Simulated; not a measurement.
# YbRu2Ge2: the cost of one run

Method: DFT PBE+U (U_eff = 6 eV on Yb 4f), scalar-relativistic, plane waves, PAW.

The COD entry's cell or inner coordinates are ideal or old and differ from later refinements, so a difference from it is no clean test against experiment.

These runs use a low cutoff (300 eV) and a coarse mesh on purpose, to show what cheap settings give: their numbers aren't properties of the material.

### Step 1. The system as given

The structure is tetragonal, space group I4/mmm (No. 139). Conventional cell: a = 4.203 Å, b = 4.203 Å, c = 9.763 Å, α = 90.00°, β = 90.00°, γ = 90.00°. Yb (site symmetry 4/mmm) has 10 Ge at 3.21 to 3.66 Å and 8 Ru at 3.22 Å as nearest neighbours. Ge (site symmetry 4mm) has 4 Ru at 2.43 Å and 1 Ge at 2.44 Å as nearest neighbours. Ru (site symmetry -4m2) is surrounded by 4 Ge at 2.43 Å.

Structure file:

```cif
data_structure
_symmetry_space_group_name_H-M 'P 1'
_symmetry_Int_Tables_number 1
_cell_length_a 5.7150
_cell_length_b 5.7150
_cell_length_c 5.7150
_cell_angle_alpha 136.851
_cell_angle_beta 136.851
_cell_angle_gamma 62.668
_cell_volume 86.23
loop_
_atom_site_label
_atom_site_type_symbol
_atom_site_fract_x
_atom_site_fract_y
_atom_site_fract_z
_atom_site_occupancy
Yb1 Yb 0.00000 0.00000 0.00000 1
Ge1 Ge 0.37500 0.37500 0.00000 1
Ge2 Ge 0.62500 0.62500 0.00000 1
Ru1 Ru 0.75000 0.25000 0.50000 1
Ru2 Ru 0.25000 0.75000 0.50000 1
```

Starting moments: Yb 1.00; Ru 1.00 μB.

### Step 2. A coarse mesh, to find the state of the open shells

input.yaml reads:

```yaml
crystal:
  lattice:
    - [-2.1015, 2.1015, 4.8815]
    - [2.1015, -2.1015, 4.8815]
    - [2.1015, 2.1015, -4.8815]
  atoms:
    - { symbol: Yb, position: [0.0, 0.0, 0.0], spin: 1.0 }
    - { symbol: Ge, position: [0.375, 0.375, 0.0] }
    - { symbol: Ge, position: [0.625, 0.625, 0.0] }
    - { symbol: Ru, position: [0.75, 0.25, 0.5], spin: 1.0 }
    - { symbol: Ru, position: [0.25, 0.75, 0.5], spin: 1.0 }
basis:
  ecutwfc: 300
  ecutrho_ratio: 4
kpoints:
  mp_grid: { grid: [5, 5, 5] }
hamiltonian:
  xc: pbe
  hubbard: { sites: [{ species: Yb, l: f, u_eff: 6.0 }] }
scf:
  occupations: { method: gaussian, width: 0.05 }
output:
  forces: true
  stress: true
  eigenvalues: true
  populations: true
  hubbard: { sites: [{ species: Yb, l: f }] }
magnetization:
  spin_polarized: true
```

Launch:

```sh
$ dft run input.yaml --threads 2 --pin off --max-ram 5120MiB --backend cpu --events-out ev --progress --plain --runs-dir out
```

What time and memory should one allow on 2 threads of Arm Neoverse V1, shared host?

About 76 s, with a peak of 0.48 GiB.
